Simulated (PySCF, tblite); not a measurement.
**C2H8AsOSi2 radical: geometry, infrared bands and EPR parameters**

Wanted: the infrared bands and EPR parameters of C2H8AsOSi2 radical (`C=C[Si@H]([AsH])O[SiH3]`), by calculation.

Programs: tblite 0.8.0 and PySCF 2.14.0, with density-fitted response routines of our own. Each step states its level of theory. These are calculated values for one molecule in the gas phase, unless marked as measured. Atoms are numbered from 0 throughout.

### 1 The starting structure

14 atoms, charge 0, multiplicity 2; geometry from: force field or distance geometry start.

Bonds of the start (Å): C0–C1 1.34, C1–Si2 1.85, Si2–As3 2.31, Si2–O4 1.73, O4–Si5 1.73, C0–H6 1.08, C0–H7 1.09, C1–H8 1.07, Si2–H9 1.47, As3–H10 1.55, Si5–H11 1.47, Si5–H12 1.46, Si5–H13 1.47.

### 2 Relaxing the molecule with GFN2-xTB

The job: settings as JSON, then the geometry in Å.

```
{"job": {"kind": "relax", "xc": "GFN2-xTB", "basis": "xTB"}, "charge": 0, "multiplicity": 2}
C     -0.030600    -2.287400     0.565200
C      0.007900    -1.470800    -0.501700
Si     0.798700     0.195800    -0.374000
As     3.029100    -0.037400     0.165700
O      0.012000     1.128200     0.854400
Si    -1.487400     1.661700     0.178700
H     -0.502200    -3.258500     0.475200
H      0.382100    -1.978100     1.527300
H     -0.407000    -1.796800    -1.437100
H      0.710700     0.869700    -1.681800
H      3.253300     1.500300     0.156200
H     -2.318700     0.505700    -0.194800
H     -1.248000     2.520900    -0.980800
H     -2.200700     2.446100     1.190500
```

Launch:

```sh
$ OMP_NUM_THREADS=1 python probes_run.py task.json out
```

One launch serves the whole session: the jobs run in the order shown.

**Question.** This job is followed by: GFN2-xTB harmonic vibrations, gas phase; UKS B3LYP, def2-TZVP-core on As, pcH-1 on C H O Si, non-relativistic, mean-field spin-orbit, GIAO. Predict these results of the whole session: strongest single infrared mode (GFN2-xTB); zero-point energy (GFN2-xTB); g(iso) (B3LYP); ⟨S²⟩; largest a(iso) (averaged by class); surface potential, least and greatest.

As calculated:

```
                                 quantity                  value
strongest single infrared mode (GFN2-xTB)  1888 cm⁻¹, 650 km/mol
             zero-point energy (GFN2-xTB)          52.9 kcal/mol
                           g(iso) (B3LYP)                2.04990
                                     ⟨S²⟩     0.753 (exact 0.75)
       largest a(iso) (averaged by class)     1H on H9, 35.9 MHz
    surface potential, least and greatest     -0.69 V and 1.21 V
```

**Reading.** The optimisation took 177 steps and gained 0.787 eV; among the close pairs (by a distance rule), O4–Si5 changed most, from 1.729 to 1.612 Å. No mode is imaginary among the 36: a minimum at this level. The strongest single mode, at 1888 cm⁻¹, moves mainly H10. Unscaled tight-binding wavenumbers are off by several per cent, some by more. Its intensities can rank the bands wrongly. As3 carries the largest spin population, 1.00 e. The isotropic g lies 47.6 ppt above the free-electron value. The hyperfine terms hold no scalar relativity, which the heavier nuclei need.

Wall times with 14 atoms in the input: PySCF, 6.9 min, on one thread of Intel Xeon at 2.5 GHz. The times give a sense of scale. The hosts were shared with other jobs, which can slow a run.
